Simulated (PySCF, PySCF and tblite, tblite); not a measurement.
# C₅H₁₂GeS: telling isomers apart by computed NMR, part 2 of 4

PySCF and tblite. Atoms count from 0. Earlier steps stand in the parts before.

### 6 GFN2-xTB relaxation, isomer B, conformer 1

What the job is given:

```
{"job": {"xc": "GFN2-xTB", "basis": "xTB", "kind": "relax"}, "charge": 0, "multiplicity": 1}
Ge     2.157800    -0.070600    -0.708400
C      0.774400    -0.388900     0.649900
C     -0.399200    -1.202100     0.106200
C     -1.286200    -0.395300    -0.881900
C     -1.860600     0.853300    -0.215600
S     -0.535800     2.035200     0.177900
C      0.331300     0.913700     1.331800
H      2.581100    -1.413400    -1.333100
H      3.384200     0.598500    -0.042700
H      1.598400     0.867100    -1.810700
H      1.266100    -1.021500     1.434700
H     -0.030500    -2.109700    -0.410700
H     -1.043100    -1.546200     0.960900
H     -2.123400    -1.050900    -1.202800
H     -0.709500    -0.120400    -1.778800
H     -2.432400     0.596200     0.707100
H     -2.555700     1.348700    -0.931000
H     -0.344000     0.673800     2.188900
H      1.217200     1.441600     1.750800
```

Log:

```text
step      E/eV     max force
  0    -598.27138    0.887
  1    -598.36525    0.599
  2    -598.42019    0.369
  3    -598.43588    0.279
  4    -598.44768    0.234
  5    -598.45187    0.186
  6    -598.45661    0.229
  7    -598.45995    0.214
  8    -598.46265    0.143
  9    -598.46415    0.091
 10    -598.46553    0.111
 11    -598.46706    0.150
 12    -598.46856    0.124
 13    -598.46962    0.066
 14    -598.47031    0.061
 15    -598.47089    0.065
 16    -598.47154    0.072
 17    -598.47221    0.062
 18    -598.47281    0.061
 19    -598.47334    0.056
 20    -598.47384    0.064
 21    -598.47436    0.057
 22    -598.47492    0.067
 23    -598.47551    0.073
 24    -598.47612    0.056
 25    -598.47664    0.049
 26    -598.47705    0.048
 27    -598.47738    0.051
 28    -598.47771    0.051
 29    -598.47806    0.047
 30    -598.47841    0.042
 31    -598.47873    0.038
 32    -598.47873    0.038
 33    -598.47888    0.030
 34    -598.47922    0.040
 35    -598.47933    0.042
 36    -598.47962    0.030
 37    -598.47975    0.029
 38    -598.47988    0.022
 39    -598.48000    0.026
 40    -598.48014    0.023
 41    -598.48026    0.026
 42    -598.48036    0.020
 43    -598.48043    0.020
 44    -598.48051    0.021
 45    -598.48059    0.023
 46    -598.48067    0.020
 47    -598.48073    0.018
 48    -598.48077    0.016
 49    -598.48082    0.020
 50    -598.48089    0.026
 51    -598.48096    0.022
 52    -598.48101    0.021
 53    -598.48105    0.020
 54    -598.48108    0.016
 55    -598.48112    0.019
 56    -598.48117    0.024
 57    -598.48121    0.018
 58    -598.48124    0.015
 59    -598.48127    0.018
 60    -598.48131    0.019
 61    -598.48136    0.025
 62    -598.48140    0.020
 63    -598.48144    0.014
 64    -598.48147    0.012
 65    -598.48149    0.010
 66    -598.48150    0.007
 67    -598.48150    0.005
 68    -598.48151    0.005
 69    -598.48151    0.005
 70    -598.48152    0.005
 71    -598.48152    0.005
 72    -598.48153    0.005
 73    -598.48153    0.004
 74    -598.48153    0.004
```

The energy fell by 0.210 eV, and the atoms moved 0.10 Å (root mean square).

**GFN2-xTB relaxation, isomer B, conformer 2**

What the job is given:

```
{"job": {"xc": "GFN2-xTB", "basis": "xTB", "kind": "relax"}, "charge": 0, "multiplicity": 1}
Ge     2.455100     0.729800     0.401500
C      0.772200     0.053900    -0.359700
C     -0.371100     0.974600     0.049800
C     -1.716000     0.524100    -0.557300
C     -2.094900    -0.885300    -0.057200
S     -0.912700    -2.125900    -0.684700
C      0.541400    -1.379100     0.140200
H      2.701800     2.175100    -0.115700
H      3.623500    -0.189500    -0.025400
H      2.337200     0.751600     1.953000
H      0.884000     0.042300    -1.458200
H     -0.469700     1.027100     1.156300
H     -0.172500     2.005700    -0.314600
H     -1.656200     0.528500    -1.662100
H     -2.513100     1.238300    -0.238000
H     -3.104400    -1.140400    -0.439800
H     -2.131700    -0.911800     1.048900
H      1.424500    -2.014200    -0.096300
H      0.393000    -1.395500     1.251700
```

Log:

```text
step      E/eV     max force
  0    -598.25930    0.856
  1    -598.34291    0.609
  2    -598.40699    0.369
  3    -598.41963    0.240
  4    -598.43042    0.176
  5    -598.43359    0.120
  6    -598.43751    0.187
  7    -598.43973    0.154
  8    -598.44174    0.083
  9    -598.44295    0.067
 10    -598.44393    0.084
 11    -598.44468    0.090
 12    -598.44530    0.064
 13    -598.44573    0.047
 14    -598.44604    0.036
 15    -598.44604    0.036
 16    -598.44617    0.033
 17    -598.44642    0.026
 18    -598.44649    0.024
 19    -598.44666    0.025
 20    -598.44675    0.022
 21    -598.44686    0.031
 22    -598.44695    0.026
 23    -598.44702    0.018
 24    -598.44707    0.017
 25    -598.44714    0.024
 26    -598.44720    0.029
 27    -598.44726    0.020
 28    -598.44731    0.014
 29    -598.44735    0.014
 30    -598.44738    0.013
 31    -598.44741    0.011
 32    -598.44743    0.011
 33    -598.44745    0.012
 34    -598.44748    0.016
 35    -598.44751    0.015
 36    -598.44754    0.011
 37    -598.44756    0.010
 38    -598.44758    0.013
 39    -598.44760    0.016
 40    -598.44761    0.009
 41    -598.44762    0.007
 42    -598.44763    0.008
 43    -598.44764    0.014
 44    -598.44765    0.015
 45    -598.44766    0.009
 46    -598.44767    0.006
 47    -598.44767    0.005
 48    -598.44767    0.006
 49    -598.44768    0.006
 50    -598.44768    0.005
 51    -598.44768    0.006
 52    -598.44769    0.006
 53    -598.44769    0.005
 54    -598.44770    0.005
 55    -598.44770    0.006
 56    -598.44771    0.006
 57    -598.44771    0.004
 58    -598.44772    0.004
```

The energy fell by 0.188 eV, and the atoms moved 0.05 Å (root mean square).

### 7 Shieldings, isomer B, conformer 1: PBE0/pcSseg-1

What the job is given:

```
{"job": {"xc": "PBE0", "basis": "pcSseg-1", "kind": "nmr", "pop": false}, "charge": 0, "multiplicity": 1}
Ge     2.085992     0.005747    -0.761374
C      0.766330    -0.417811     0.672294
C     -0.433831    -1.215820     0.168302
C     -1.263551    -0.440892    -0.850397
C     -1.815535     0.850765    -0.272966
S     -0.482376     1.982339     0.228605
C      0.325353     0.845063     1.386852
H      2.514889    -1.275622    -1.409766
H      3.294854     0.623600    -0.135046
H      1.626615     0.921714    -1.842787
H      1.297168    -1.041598     1.404848
H     -0.078341    -2.141814    -0.292915
H     -1.069144    -1.490509     1.017735
H     -2.099139    -1.061167    -1.186544
H     -0.642980    -0.210289    -1.721342
H     -2.431481     0.658715     0.607882
H     -2.405086     1.395042    -1.009325
H     -0.378171     0.631825     2.196280
H      1.178630     1.389963     1.792202
```

Log:

```text
coarse grid: 69296 points
cycle   1  E = -2671.9718689851  dE =  5.478e-02  |g| = 8.773e-01  |ddm| = 4.015e+00
cycle   2  E = -2671.9548042919  dE =  1.706e-02  |g| = 8.740e-01  |ddm| = 9.659e-01
cycle   3  E = -2672.0325797230  dE = -7.778e-02  |g| = 1.097e-01  |ddm| = 5.977e-01
cycle   4  E = -2672.0346001419  dE = -2.020e-03  |g| = 4.766e-02  |ddm| = 1.575e-01
cycle   5  E = -2672.0351405611  dE = -5.404e-04  |g| = 6.663e-03  |ddm| = 5.531e-02
cycle   6  E = -2672.0351502967  dE = -9.736e-06  |g| = 1.473e-03  |ddm| = 8.063e-03
final grid: 145288 points
cycle   7  E = -2672.0352103297  dE =  8.265e-08  |g| = 1.705e-03  |ddm| = 4.693e-03
cycle   8  E = -2672.0352097486  dE =  5.811e-07  |g| = 2.258e-03  |ddm| = 4.321e-03
cycle   9  E = -2672.0352110942  dE = -1.346e-06  |g| = 1.743e-04  |ddm| = 2.428e-03
cycle  10  E = -2672.0352111018  dE = -7.672e-09  |g| = 3.022e-05  |ddm| = 2.388e-04
cycle  11  E = -2672.0352111020  dE = -2.146e-10  |g| = 5.503e-06  |ddm| = 3.362e-05
converged SCF energy = -2672.0352111020

GIAO shielding tensors (ppm)
atom      isotropic    diamagn.    paramagn.     s11        s22        s33       span
  0 Ge    1577.883    2754.820   -1176.938   1492.593   1543.011   1698.044    205.451
  1 C      154.717     247.796     -93.079    137.309    155.555    171.287     33.978
  2 C      152.634     245.808     -93.174    144.232    151.231    162.440     18.208
  3 C      158.494     247.226     -88.732    148.193    159.259    168.029     19.836
  4 C      148.923     248.946    -100.023    140.571    148.815    157.383     16.812
  5 S      520.113    1055.498    -535.386    391.280    514.298    654.759    263.479
  6 C      146.453     248.390    -101.936    136.182    149.394    153.784     17.602
  7 H       28.413      29.241      -0.827     21.584     23.252     40.405     18.821
  8 H       28.399      29.326      -0.928     21.541     23.051     40.604     19.063
  9 H       26.997      28.555      -1.558     19.564     24.565     36.863     17.299
 10 H       29.658      31.448      -1.790     25.593     26.766     36.616     11.022
 11 H       29.678      30.835      -1.157     24.989     28.060     35.985     10.996
 12 H       30.019      30.962      -0.942     25.968     27.740     36.350     10.382
 13 H       29.966      29.395       0.571     24.775     27.549     37.574     12.799
 14 H       29.706      30.293      -0.587     25.843     30.056     33.218      7.375
 15 H       29.053      29.834      -0.781     23.720     27.736     35.702     11.982
 16 H       29.091      29.278      -0.187     23.843     26.720     36.709     12.866
 17 H       28.703      30.304      -1.601     23.201     27.464     35.444     12.243
 18 H       29.051      30.521      -1.470     24.214     27.190     35.750     11.535
```

It took 31 s on 1 thread of AMD EPYC 7B13, shared host; peak memory 1.1 GiB.

This run: HOMO -6.33 eV, LUMO 0.89 eV; dipole 2.05 D.

### 8 Shieldings, isomer B, conformer 2: PBE0/pcSseg-1

What the job is given:

```
{"job": {"xc": "PBE0", "basis": "pcSseg-1", "kind": "nmr", "pop": false}, "charge": 0, "multiplicity": 1}
Ge     2.475153     0.743825     0.397293
C      0.764175     0.049475    -0.344873
C     -0.390423     0.966880     0.050675
C     -1.721458     0.521310    -0.551611
C     -2.123559    -0.860003    -0.062736
S     -0.934700    -2.119075    -0.621858
C      0.540596    -1.368825     0.139634
H      2.743616     2.138942    -0.071226
H      3.640119    -0.110200     0.012301
H      2.426436     0.783260     1.892321
H      0.838676     0.031273    -1.437610
H     -0.477643     0.985906     1.142231
H     -0.169530     1.985753    -0.281146
H     -1.643504     0.505124    -1.641351
H     -2.502876     1.235611    -0.277917
H     -3.088266    -1.161386    -0.468059
H     -2.164142    -0.898853     1.027617
H      1.371502    -2.019805    -0.134841
H      0.406023    -1.399963     1.223694
```

Log:

```text
coarse grid: 69296 points
cycle   1  E = -2671.9740853363  dE =  2.613e-02  |g| = 8.799e-01  |ddm| = 4.017e+00
cycle   2  E = -2671.9521261293  dE =  2.196e-02  |g| = 8.910e-01  |ddm| = 1.008e+00
cycle   3  E = -2672.0361054777  dE = -8.398e-02  |g| = 1.125e-01  |ddm| = 6.410e-01
cycle   4  E = -2672.0383140815  dE = -2.209e-03  |g| = 4.540e-02  |ddm| = 1.593e-01
cycle   5  E = -2672.0387934164  dE = -4.793e-04  |g| = 7.489e-03  |ddm| = 5.426e-02
cycle   6  E = -2672.0388061801  dE = -1.276e-05  |g| = 1.421e-03  |ddm| = 9.138e-03
cycle   7  E = -2672.0388065847  dE = -4.046e-07  |g| = 6.741e-04  |ddm| = 2.191e-03
final grid: 145288 points
cycle   8  E = -2672.0388114057  dE =  4.055e-08  |g| = 9.159e-04  |ddm| = 2.476e-03
cycle   9  E = -2672.0388112074  dE =  1.983e-07  |g| = 1.268e-03  |ddm| = 2.180e-03
cycle  10  E = -2672.0388116184  dE = -4.110e-07  |g| = 6.179e-05  |ddm| = 1.279e-03
cycle  11  E = -2672.0388116193  dE = -9.322e-10  |g| = 8.416e-06  |ddm| = 7.050e-05
converged SCF energy = -2672.0388116193

GIAO shielding tensors (ppm)
atom      isotropic    diamagn.    paramagn.     s11        s22        s33       span
  0 Ge    1551.488    2754.930   -1203.442   1462.098   1490.886   1701.480    239.383
  1 C      156.899     249.200     -92.302    144.736    158.228    167.732     22.996
  2 C      152.027     247.168     -95.141    142.333    153.967    159.780     17.447
  3 C      153.377     245.766     -92.389    141.907    152.397    165.827     23.920
  4 C      150.279     248.914     -98.635    144.177    149.789    156.870     12.693
  5 S      478.154    1054.670    -576.515    334.520    503.143    596.801    262.281
  6 C      147.180     247.798    -100.618    136.045    144.802    160.693     24.647
  7 H       28.339      29.052      -0.713     21.512     23.289     40.216     18.704
  8 H       28.303      29.010      -0.707     21.465     23.223     40.223     18.758
  9 H       28.471      29.120      -0.649     21.834     24.206     39.372     17.539
 10 H       30.089      31.871      -1.782     26.022     30.458     33.788      7.766
 11 H       30.448      32.000      -1.551     25.931     30.995     34.419      8.489
 12 H       29.749      31.604      -1.855     23.334     30.430     35.484     12.150
 13 H       30.013      29.889       0.124     26.885     27.890     35.264      8.379
 14 H       29.738      29.183       0.555     24.671     27.599     36.943     12.272
 15 H       29.208      28.801       0.407     23.812     26.776     37.036     13.224
 16 H       29.013      29.807      -0.794     24.642     27.466     34.932     10.290
 17 H       29.142      30.483      -1.341     22.362     29.903     35.160     12.798
 18 H       28.989      30.722      -1.733     22.886     30.611     33.471     10.585
```

It took 29 s on 1 thread of AMD EPYC 7B13, shared host; peak memory 1.1 GiB.

In short: HOMO -6.29 eV, LUMO 0.89 eV; dipole 1.57 D.

### 9 The ensemble, isomer B: properties at PBE0/pcSseg-1

What the job is given:

```
{"job": {"study": "conf", "smiles": "[GeH3][C@@H]1CCCSC1", "search": {"seed": 2945, "n_embed": 60, "ff_keep": 14, "window": 2.5, "nmax": 4, "temps": [250, 298.15, 350], "t_ref": 298.15, "order": 0.0005}, "level": {"nmr": {"xc": "PBE0", "basis": "pcSseg-1"}}, "kind": "conf"}, "charge": 0, "multiplicity": 1}
Ge     2.475153     0.743825     0.397293
C      0.764175     0.049475    -0.344873
C     -0.390423     0.966880     0.050675
C     -1.721458     0.521310    -0.551611
C     -2.123559    -0.860003    -0.062736
S     -0.934700    -2.119075    -0.621858
C      0.540596    -1.368825     0.139634
H      2.743616     2.138942    -0.071226
H      3.640119    -0.110200     0.012301
H      2.426436     0.783260     1.892321
H      0.838676     0.031273    -1.437610
H     -0.477643     0.985906     1.142231
H     -0.169530     1.985753    -0.281146
H     -1.643504     0.505124    -1.641351
H     -2.502876     1.235611    -0.277917
H     -3.088266    -1.161386    -0.468059
H     -2.164142    -0.898853     1.027617
H      1.371502    -2.019805    -0.134841
H      0.406023    -1.399963     1.223694
```

Log:

```text
conformer  sym    E(xTB)   E(DFT)   G(298.15 K)  weight  dipole/D
    1     C1      0.000    1.580    2.007   0.0327    2.052
    2     C1      0.780    0.000    0.000   0.9673    1.570

mean shielding (ppm) by class
class atoms           250 K   298.15 K      350 K
  0 Ge 0           1552.016   1552.351   1552.729
  1 C  1            156.855    156.827    156.796
  2 C  2            152.039    152.047    152.055
  3 C  3            153.479    153.544    153.618
  4 C  4            150.252    150.234    150.215
  5 S  5            478.993    479.526    480.127
  6 C  6            147.165    147.156    147.146
  7 H  7,8,9         28.362     28.357     28.351
  8 H  10            30.081     30.075     30.069
  9 H  11            30.433     30.423     30.412
 10 H  12            29.755     29.758     29.762
 11 H  13            30.012     30.012     30.011
 12 H  14            29.737     29.737     29.736
 13 H  15            29.205     29.203     29.201
 14 H  16            29.015     29.016     29.017
 15 H  17            29.133     29.128     29.121
 16 H  18             28.99     28.991     28.992
```

The search (ETKDG and KDG, UFF, GFN2-xTB) embedded 60 structures, kept 6 distinct ones after the force field and 2 after xTB; 2 were carried on (window 2.5 kcal/mol at the search's own energies). Energies: PBE0/pcSseg-1 with D3(BJ).

The conformers at 298 K:

```
no.  group  mirror pair  ΔE xTB  ΔE DFT    ΔG  weight (%)  μ (D)     A, B, C (GHz)
  1     C1           no    0.00    1.58  2.01         3.3   2.05  2.30, 1.04, 0.91
  2     C1           no    0.78    0.00  0.00        96.7   1.57  3.22, 0.71, 0.61
```

Energies in kcal/mol. ΔG holds xTB vibrations and rotation, symmetry numbers and mirror pairs.

Weights (%) by temperature:

```
no.  250 K  298 K  350 K
  2   98.0   96.7   95.3
  1    2.0    3.3    4.7
```

Other ways of weighting, at the same temperature:

```
                                  scheme    2   1  mean μ (D)
                         DFT free energy   97   3        1.59
            DFT energy, symmetry counted   94   6        1.60
                        DFT energy alone   94   6        1.60
            xTB energy, symmetry counted   21  79        1.95
                         xTB free energy   36  64        1.88
                   lowest conformer only  100   0        1.57
                           equal weights   50  50        1.81
conformers found from three starts alone  100   0        1.57
```

Shifts against references run at the same level (33S CS2 504, 1H TMS 31.72, 73Ge GeMe4 1331, 13C TMS 186.9 ppm of shielding), by class of atoms, at 298 K:

```
     atoms                          environment  no. 2  no. 1  average
        C6                  sp3 CH2 bonded to S   39.7   40.5     39.8
        C4                  sp3 CH2 bonded to S   36.6   38.0     36.7
        C2                    sp3 CH2 in a ring   34.9   34.3     34.9
        C3                    sp3 CH2 in a ring   33.5   28.4     33.4
        C1                  sp3 CH bonded to Ge   30.0   32.2     30.1
H7, H8, H9  hydrogen on a germanium bonded to C   3.35   3.78     3.36
       H18   hydrogen on an sp3 CH2 bonded to S   2.73   2.67     2.73
       H16   hydrogen on an sp3 CH2 bonded to S   2.70   2.63     2.70
       H17   hydrogen on an sp3 CH2 bonded to S   2.57   3.01     2.59
       H15   hydrogen on an sp3 CH2 bonded to S   2.51   2.66     2.51
       H14     hydrogen on an sp3 CH2 in a ring   1.98   2.01     1.98
       H12     hydrogen on an sp3 CH2 in a ring   1.97   1.70     1.96
       H13     hydrogen on an sp3 CH2 in a ring   1.70   1.75     1.70
       H10   hydrogen on an sp3 CH bonded to Ge   1.63   2.06     1.64
       H11     hydrogen on an sp3 CH2 in a ring   1.27   2.04     1.29
       Ge0           germanium bonded to C, 3 H   -221   -247     -221
        S5                       sulfide sulfur     26    -16       24
```

Effective distances for nuclear Overhauser effects, ⟨r⁻⁶⟩^(−1/6) as a mean over all pairs of two classes, so longer than the nearest pair where a class holds remote atoms (Å): H11···H12 1.77; H13···H14 1.77; H15···H16 1.78; H17···H18 1.78; H12···H14 2.46; H10···H12 2.48; H14···H15 2.48; H10···H17 2.49.

(Continued in part 3 of 4.)
